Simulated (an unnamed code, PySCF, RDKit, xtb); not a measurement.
# Solving CH2BGaN+, step by step, part 2 of 2

Only the formula CH2BGaN+ is given (charge +1). Aim: find the structure of lowest free energy at 298.15 K, then its properties.

xtb, the unnamed code and PySCF; isolated molecules. Earlier steps stand in the parts before.

### Step 12. Putting it together

Energies in kcal/mol from c941a; G adds the thermal terms to the CCSD(T)/def2-TZVP energy. The columns left of the relaxed level are at the tight-binding geometries.

```
label               SMILES     spin  GFN2-xTB  HF/STO-3G  r2SCAN-D4/def2-SVP  PBE0-D3(BJ)/def2-SVP  HF/def2-TZVP  MP2/def2-TZVP  CCSD(T)/def2-TZVP     G  share at equilibrium     T1
c941a    [BH2][C][N][Ga] ‡  singlet       0.0        0.0                 0.0                   0.0           0.0            0.0                0.0   0.0               100.0 %  0.014
 c036  [Ga][N]1[BH][CH]1 ‡  singlet       8.9        9.2                 2.8                   1.3          13.2           11.4               11.4  13.6               < 0.1 %  0.013
```

‡ marks the bonded skeleton alone, with all bonds drawn single: no Lewis structure was assigned that passes a check against the bond lengths.

Lowest found: c941a, `[BH2][C][N][Ga]` ‡, a singlet of point group C2v. Bond lengths: C1–B2 1.562 Å, C1–N4 1.159 Å, Ga3–N4 2.298 Å, B2–H5 1.197 Å, B2–H6 1.197 Å. Angles: B2–C1–N4 180.0°, C1–N4–Ga3 179.9°, C1–B2–H5 117.3°, C1–B2–H6 117.3°, H5–B2–H6 125.4°.

```xyz
6

C    -1.3420    1.5965    0.0826
B    -0.8984    0.5747   -1.0121
Ga   -2.3265    3.8546    2.5073
N    -1.6713    2.3543    0.8948
H    -1.7302   -0.1786   -1.4297
H     0.2455    0.6091   -1.3647
```

‡ marks the bonded skeleton alone, with all bonds drawn single: no Lewis structure was assigned that passes a check against the bond lengths.

### Step 13. Density, orbitals and dipole (PBE0/def2-TZVPD)

Contents of input.yaml:

```yaml
crystal:
  periodic: [false, false, false]
  atoms:
    - {symbol: C, position_ang: [-1.341998, 1.596539, 0.082553]}
    - {symbol: B, position_ang: [-0.898351, 0.574726, -1.012139]}
    - {symbol: Ga, position_ang: [-2.326528, 3.854595, 2.507298]}
    - {symbol: N, position_ang: [-1.671293, 2.354331, 0.894769]}
    - {symbol: H, position_ang: [-1.730157, -0.178630, -1.429662]}
    - {symbol: H, position_ang: [0.245450, 0.609062, -1.364684]}
basis:
  gaussian:
    orbitals: def2-TZVPD
total_charge: 1
hamiltonian:
  xc: {name: PBE0}
output: {forces: true, orbitals: {seedname: orbitals}}
```

Run with:

```sh
$ dft run input.yaml --threads 1 --pin off --max-ram 2610MiB --events-out events.jsonl --progress --plain --runs-dir runs
```

Output (excerpt; [...] marks lines left out):

```text
Warning: RAYON_NUM_THREADS=1 ignored (pool sized by the plan → 1); use --threads N
Functional definition: PBE0
  name "PBE0"
[...]
1044 factors; their error is unknown
[...]
mean field -55596.54511358 eV, -2043.1353482323 hartree, gradient 3.6e-5 eV, S^2 0.000000; 0 other end points of the search recorded, 0 dependent functions left out
[...]
reference -55596.54514807 eV, -2043.1353494996 hartree; 25, 25 occupied and 158, 158 virtual orbitals, 1044 factors
[...]
Atom 1 at    -0.898351     0.574726    -1.012139 Å, force     0.036468    -0.084266    -0.090229 eV/Å
Atom 2 at    -2.326528     3.854595     2.507298 Å, force    -0.001332     0.003450     0.003452 eV/Å
Atom 3 at    -1.671293     2.354331     0.894769 Å, force     0.285390    -0.656708    -0.703778 eV/Å
Atom 4 at    -1.730157    -0.178630    -1.429662 Å, force     0.215909     0.210691     0.122272 eV/Å
Atom 5 at     0.245450     0.609062    -1.364684 Å, force    -0.308035     0.002021     0.105253 eV/Å
Dipole moment:     0.098348    -0.226704    -0.242801 e Å
```

Wall time 4.2 s (1 thread of Intel Xeon 6975P-C (Granite Rapids), shared host).

### Step 14. Frequencies after a tight-binding relaxation (GFN2-xTB)

Contents of start.xyz:

```xyz
6
c941a
C     -1.341998     1.596539     0.082553
B     -0.898351     0.574726    -1.012139
Ga    -2.326528     3.854595     2.507298
N     -1.671293     2.354331     0.894769
H     -1.730157    -0.178630    -1.429662
H      0.245450     0.609062    -1.364684
```

Run with:

```sh
$ xtb start.xyz --gfn 2 --ohess tight --chrg 1
```

Output (excerpt; [...] marks lines left out):

```text
[...]
         ::                     SUMMARY                     ::
         :::::::::::::::::::::::::::::::::::::::::::::::::::::
         :: total energy              -8.095681090078 Eh    ::
         :: gradient norm              0.000284766244 Eh/a0 ::
         :: HOMO-LUMO gap              2.863525238134 eV    ::
         ::.................................................::
         :: SCC energy                -8.234484086089 Eh    ::
         :: -> isotropic ES            0.114494518629 Eh    ::
         :: -> anisotropic ES         -0.007011947361 Eh    ::
         :: -> anisotropic XC          0.014489423883 Eh    ::
         :: -> dispersion             -0.002444982643 Eh    ::
         :: repulsion energy           0.138802996011 Eh    ::
         :: add. restraining           0.000000000000 Eh    ::
         :: total charge               1.000000000000 e     ::
         :::::::::::::::::::::::::::::::::::::::::::::::::::::
[...]
          | TOTAL ENERGY               -8.095681090078 Eh   |
          | TOTAL ENTHALPY             -8.060976159996 Eh   |
          | TOTAL FREE ENERGY          -8.097321637116 Eh   |
          | GRADIENT NORM               0.000284744598 Eh/α |
[...]
```

### Step 15. Electronic excitations (TD-B3LYP/def2-SVPD)

An in-house driver calls PySCF's response routines at TD-B3LYP/def2-SVPD; it has no typed input.

Output:

```text
coarse grid: 27840 points
cycle   1  E = -2043.1921988118  dE = -1.968e-01  |g| = 4.758e-01  |ddm| = 3.316e+00
cycle   2  E = -2043.1516659446  dE =  4.053e-02  |g| = 7.055e-01  |ddm| = 1.461e+00
cycle   3  E = -2043.2159833172  dE = -6.432e-02  |g| = 2.319e-01  |ddm| = 6.510e-01
cycle   4  E = -2043.2277380165  dE = -1.175e-02  |g| = 1.942e-02  |ddm| = 2.192e-01
cycle   5  E = -2043.2278199891  dE = -8.197e-05  |g| = 3.425e-03  |ddm| = 4.637e-02
cycle   6  E = -2043.2278238887  dE = -3.900e-06  |g| = 7.598e-04  |ddm| = 8.500e-03
final grid: 57448 points
cycle   7  E = -2043.2278281254  dE =  1.137e-07  |g| = 1.198e-03  |ddm| = 3.246e-03
cycle   8  E = -2043.2278269159  dE =  1.210e-06  |g| = 2.660e-03  |ddm| = 3.285e-03
cycle   9  E = -2043.2278283793  dE = -1.463e-06  |g| = 4.519e-04  |ddm| = 2.276e-03
cycle  10  E = -2043.2278284184  dE = -3.904e-08  |g| = 2.971e-05  |ddm| = 4.009e-04
cycle  11  E = -2043.2278284186  dE = -2.615e-10  |g| = 4.407e-06  |ddm| = 6.049e-05
converged SCF energy = -2043.2278284186

Static polarisability (au): isotropic 53.962, principal 39.172 42.669 80.045

Singlet excitations
state   eV       nm        f      main configurations
  1   4.6832    264.7   0.00000   H-1->L 0.98
  2   4.8170    257.4   0.00525   H->L 0.98
  3   6.3654    194.8   0.15427   H->L+1 0.94
  4   6.3666    194.7   0.00000   H-4->L 0.93
  5   6.4375    192.6   0.00239   H-1->L+1 0.60, H-2->L 0.34
  6   6.5787    188.5   0.01297   H-3->L 0.97
  7   6.8084    182.1   0.01028   H-1->L+2 0.88
  8   6.8106    182.0   0.21562   H->L+2 0.91

Triplet excitations (Tamm-Dancoff, eV): 4.2084 4.2186 4.5561
```

The roots found:

```
excited state  energy (eV)  strength
            1        4.683    0.0000
            2        4.817    0.0053
            3        6.365    0.1543
            4        6.367    0.0000
            5        6.438    0.0024
            6        6.579    0.0130
            7        6.808    0.0103
            8        6.811    0.2156
```

### Step 16. NMR shieldings (GIAO PBE0/pcSseg-1)

An in-house driver calls PySCF's response routines at GIAO PBE0/pcSseg-1; it has no typed input.

Output:

```text
coarse grid: 27840 points
cycle   1  E = -2042.8113512112  dE = -2.251e-01  |g| = 8.861e-01  |ddm| = 2.087e+00
cycle   2  E = -2042.7760326223  dE =  3.532e-02  |g| = 1.006e+00  |ddm| = 1.260e+00
cycle   3  E = -2042.8624159396  dE = -8.638e-02  |g| = 2.468e-01  |ddm| = 5.275e-01
cycle   4  E = -2042.8743666883  dE = -1.195e-02  |g| = 8.572e-02  |ddm| = 1.641e-01
cycle   5  E = -2042.8757245805  dE = -1.358e-03  |g| = 4.536e-03  |ddm| = 3.793e-02
cycle   6  E = -2042.8757287174  dE = -4.137e-06  |g| = 1.186e-03  |ddm| = 5.722e-03
final grid: 57448 points
cycle   7  E = -2042.8757309714  dE = -1.930e-08  |g| = 1.325e-03  |ddm| = 2.337e-03
cycle   8  E = -2042.8757304447  dE =  5.267e-07  |g| = 2.122e-03  |ddm| = 2.157e-03
cycle   9  E = -2042.8757312741  dE = -8.294e-07  |g| = 6.176e-04  |ddm| = 1.325e-03
cycle  10  E = -2042.8757313570  dE = -8.281e-08  |g| = 5.499e-05  |ddm| = 3.467e-04
cycle  11  E = -2042.8757313575  dE = -4.989e-10  |g| = 7.150e-06  |ddm| = 3.569e-05
converged SCF energy = -2042.8757313575

GIAO shielding tensors (ppm)
atom      isotropic    diamagn.    paramagn.     s11        s22        s33       span
  0 C       59.654     261.780    -202.126    -66.593    -45.659    291.214    357.807
  1 B       21.876     193.347    -171.471    -88.158     18.909    134.876    223.033
  2 Ga    2398.406    2633.570    -235.164   2282.355   2282.510   2630.353    347.998
  3 N      -60.675     337.702    -398.377   -188.306   -164.519    170.801    359.107
  4 H       23.874      26.146      -2.272     19.605     25.830     26.187      6.582
  5 H       23.874      27.014      -3.140     19.607     25.830     26.185      6.578
```

Isotropic shieldings (absolute, not shifts):

```
atoms  shielding (ppm)
   C1             59.7
   B2             21.9
  Ga3           2398.4
   N4            -60.7
   H5            23.87
   H6            23.87
```

### Step 17. One electron fewer at the same geometry (PBE0/def2-TZVPD)

Contents of input.yaml:

```yaml
basis:
  gaussian:
    orbitals: def2-TZVPD
crystal:
  periodic: [false, false, false]
  atoms:
    - {symbol: C, position_ang: [-1.341998, 1.596539, 0.082553]}
    - {symbol: B, position_ang: [-0.898351, 0.574726, -1.012139]}
    - {symbol: Ga, position_ang: [-2.326528, 3.854595, 2.507298]}
    - {symbol: "N", position_ang: [-1.671293, 2.354331, 0.894769]}
    - {symbol: H, position_ang: [-1.730157, -0.178630, -1.429662]}
    - {symbol: H, position_ang: [0.245450, 0.609062, -1.364684]}
total_charge: 2
magnetization:
  spin_polarized: true
  initial_magnetization: 1
hamiltonian:
  xc: pbe0
```

Run with:

```sh
$ dft run input.yaml --threads 1 --pin off --max-ram 2610MiB --events-out events.jsonl --progress --plain --runs-dir runs
```

Output (excerpt; [...] marks lines left out):

```text
Warning: RAYON_NUM_THREADS=1 ignored (pool sized by the plan → 1); use --threads N
[... 2 set-up lines as earlier in the session ...]
[...]
1044 factors; their error is unknown
[...]
mean field -55580.39393918 eV, -2042.5418035206 hartree, gradient 2.0e-5 eV, S^2 0.758319; 3 other end points of the search recorded, 0 dependent functions left out
reference -55580.39397333 eV, -2042.5418047758 hartree; 25, 24 occupied and 158, 159 virtual orbitals, 1044 factors
Total energy: -55580.39397333 eV, -2042.5418047758 hartree
```

Wall time 15 s (1 thread of Intel Xeon 6975P-C (Granite Rapids), shared host).

Difference from the parent: 16.15 eV.

### Step 18. One electron more at the same geometry (PBE0/def2-TZVPD)

Contents of input.yaml:

```yaml
crystal:
  periodic: [false, false, false]
  atoms:
    - symbol: C
      position_ang: [-1.341998, 1.596539, 0.082553]
    - symbol: B
      position_ang: [-0.898351, 0.574726, -1.012139]
    - symbol: Ga
      position_ang: [-2.326528, 3.854595, 2.507298]
    - symbol: "N"
      position_ang: [-1.671293, 2.354331, 0.894769]
    - symbol: H
      position_ang: [-1.730157, -0.178630, -1.429662]
    - symbol: H
      position_ang: [0.245450, 0.609062, -1.364684]
basis:
  gaussian:
    orbitals: def2-TZVPD
scf:
  lower_state_search: off
hamiltonian:
  xc: {name: PBE0}
magnetization:
  spin_polarized: true
  initial_magnetization: 1
```

Run with:

```sh
$ dft run input.yaml --threads 1 --pin off --max-ram 2610MiB --events-out events.jsonl --progress --plain --runs-dir runs
```

Output (excerpt; [...] marks lines left out):

```text
Warning: RAYON_NUM_THREADS=1 ignored (pool sized by the plan → 1); use --threads N
[... 2 set-up lines as earlier in the session ...]
[...]
1044 factors; their error is unknown
[...]
mean field -55602.66715532 eV, -2043.3603291164 hartree, gradient 2.7e-6 eV, S^2 0.754414; 0 other end points of the search recorded, 0 dependent functions left out
reference -55602.66719126 eV, -2043.3603304374 hartree; 26, 25 occupied and 157, 158 virtual orbitals, 1044 factors
Total energy: -55602.66719126 eV, -2043.3603304374 hartree
Checks for a lower state left out: stability, starts, cluster_reference, orbital_swaps, neighbouring_geometries, increment
```

Wall time 4.2 s (1 thread of Intel Xeon 6975P-C (Granite Rapids), shared host).

Parent less the species with the added electron: 6.12 eV.

### Step 19. The triplet at the same geometry (PBE0/def2-TZVPD)

Contents of input.yaml:

```yaml
crystal:
  periodic: [false, false, false]
  atoms:
    - {symbol: C, position_ang: [-1.341998, 1.596539, 0.082553]}
    - {symbol: B, position_ang: [-0.898351, 0.574726, -1.012139]}
    - {symbol: Ga, position_ang: [-2.326528, 3.854595, 2.507298]}
    - {symbol: N, position_ang: [-1.671293, 2.354331, 0.894769]}
    - {symbol: H, position_ang: [-1.730157, -0.178630, -1.429662]}
    - {symbol: H, position_ang: [0.245450, 0.609062, -1.364684]}
basis:
  gaussian:
    orbitals: def2-TZVPD
total_charge: 1
magnetization:
  spin_polarized: true
  initial_magnetization: 2
hamiltonian:
  xc: {name: PBE0}
```

Run with:

```sh
$ dft run input.yaml --threads 1 --pin off --max-ram 2610MiB --events-out events.jsonl --progress --plain --runs-dir runs
```

Output (excerpt; [...] marks lines left out):

```text
Warning: RAYON_NUM_THREADS=1 ignored (pool sized by the plan → 1); use --threads N
[... 2 set-up lines as earlier in the session ...]
[...]
1044 factors; their error is unknown
[...]
mean field -55592.31574354 eV, -2042.9799217500 hartree, gradient 4.2e-6 eV, S^2 2.002714; 2 other end points of the search recorded, 0 dependent functions left out
reference -55592.31578028 eV, -2042.9799231002 hartree; 26, 24 occupied and 157, 159 virtual orbitals, 1044 factors
Total energy: -55592.31578028 eV, -2042.9799231002 hartree
```

Run time: 15 s. Hardware: 1 thread of Intel Xeon 6975P-C (Granite Rapids), shared host; peak memory 0.7 GiB.

It lies 4.23 eV above the singlet.

### Step 20. Stability of the closed-shell solution (PBE0/def2-SVP)

Contents of mol.xyz:

```xyz
6
CH2BGaN
C     -1.341998     1.596539     0.082553
B     -0.898351     0.574726    -1.012139
Ga    -2.326528     3.854595     2.507298
N     -1.671293     2.354331     0.894769
H     -1.730157    -0.178630    -1.429662
H      0.245450     0.609062    -1.364684
```

Contents of job.py:

```python
# CH2BGaN
from pyscf import gto, dft

mol = gto.Mole()
mol.atom = 'mol.xyz'
mol.basis = 'def2-svp'
mol.verbose = 3
mol.charge = 1
mol.max_memory = 1860
mol.spin = 0
mol.build()

myscf = dft.RKS(mol, xc='pbe0')
myscf = myscf.density_fit(auxbasis='def2-universal-jkfit')
myscf.grids.level = 3
myscf.max_cycle = 100
myscf.kernel()
if not myscf.converged:
    myscf = myscf.newton().run(myscf.mo_coeff, myscf.mo_occ)

e_final = myscf.e_tot
print(f'total energy: {e_final:.8f} hartree')
mo_i, mo_e, stable_i, stable_e = myscf.stability(internal=True, external=True, return_status=True)
print('stable: internal', stable_i, 'external', stable_e)
```

Run with:

```sh
$ OMP_NUM_THREADS=1 python job.py
```

Output:

```text
converged SCF energy = -2042.75612314917
total energy: -2042.75612315 hartree
<class 'pyscf.df.df_jk.DFRKS'> wavefunction is stable in the internal stability analysis
<class 'pyscf.df.df_jk.DFRKS'> wavefunction is stable in the real -> complex stability analysis
<class 'pyscf.df.df_jk.DFRKS'> wavefunction is stable in the RHF/RKS -> UHF/UKS stability analysis
stable: internal True external True
```

### Step 21. What came out

This closing draws on all 2 parts.

| quantity | value |
| --- | --- |
| lowest structure found | [BH2][C][N][Ga] ‡, singlet, C2v |
| next finalist | [Ga][N]1[BH][CH]1 ‡, singlet, 13.6 kcal/mol higher in G |
| share at equilibrium, among the finalists | 100.0 % |
| funnel | 59 starts, 40 minima at GFN2-xTB, 7 screening runs, 3 rescued, 3 relaxed, 2 ranked |
| harmonic wavenumbers, lowest and highest (PBE0-D3(BJ)/def2-SVP) | 68 and 2799 cm⁻¹ |
| rotational constants, same geometry | 7.387, 0.0451, 0.04483 cm⁻¹ |
| HOMO energy (PBE0/def2-TZVPD) | -13.87 eV |
| LUMO energy (PBE0/def2-TZVPD) | -7.94 eV |
| HOMO–LUMO gap (PBE0/def2-TZVPD) | 5.94 eV |
| lowest excitation (TD-B3LYP/def2-SVPD) | 4.68 eV (f = 0.000) |
| lowest triplet excitation, same level, Tamm-Dancoff | 4.21 eV |
| vertical ionisation energy | 16.15 eV |
| vertical recombination energy (electron added) | 6.12 eV |
| vertical triplet less singlet | +4.23 eV |

**Reading.** `[BH2][C][N][Ga]` ‡ comes out lowest. Among the finalists first place is clear (13.6 kcal/mol); structures outside the list aren't covered. GFN2-xTB, HF/STO-3G, r2SCAN-D4/def2-SVP, PBE0-D3(BJ)/def2-SVP, HF/def2-TZVP and MP2/def2-TZVP already put its bonding pattern lowest among the structures in one piece. The search is not exhaustive (a finite list of starts, one conformer a finalist), so a lower isomer can't be ruled out. Patterns outside the rules of the enumeration were met only by chance.

‡ marks the bonded skeleton alone, with all bonds drawn single: no Lewis structure was assigned that passes a check against the bond lengths.
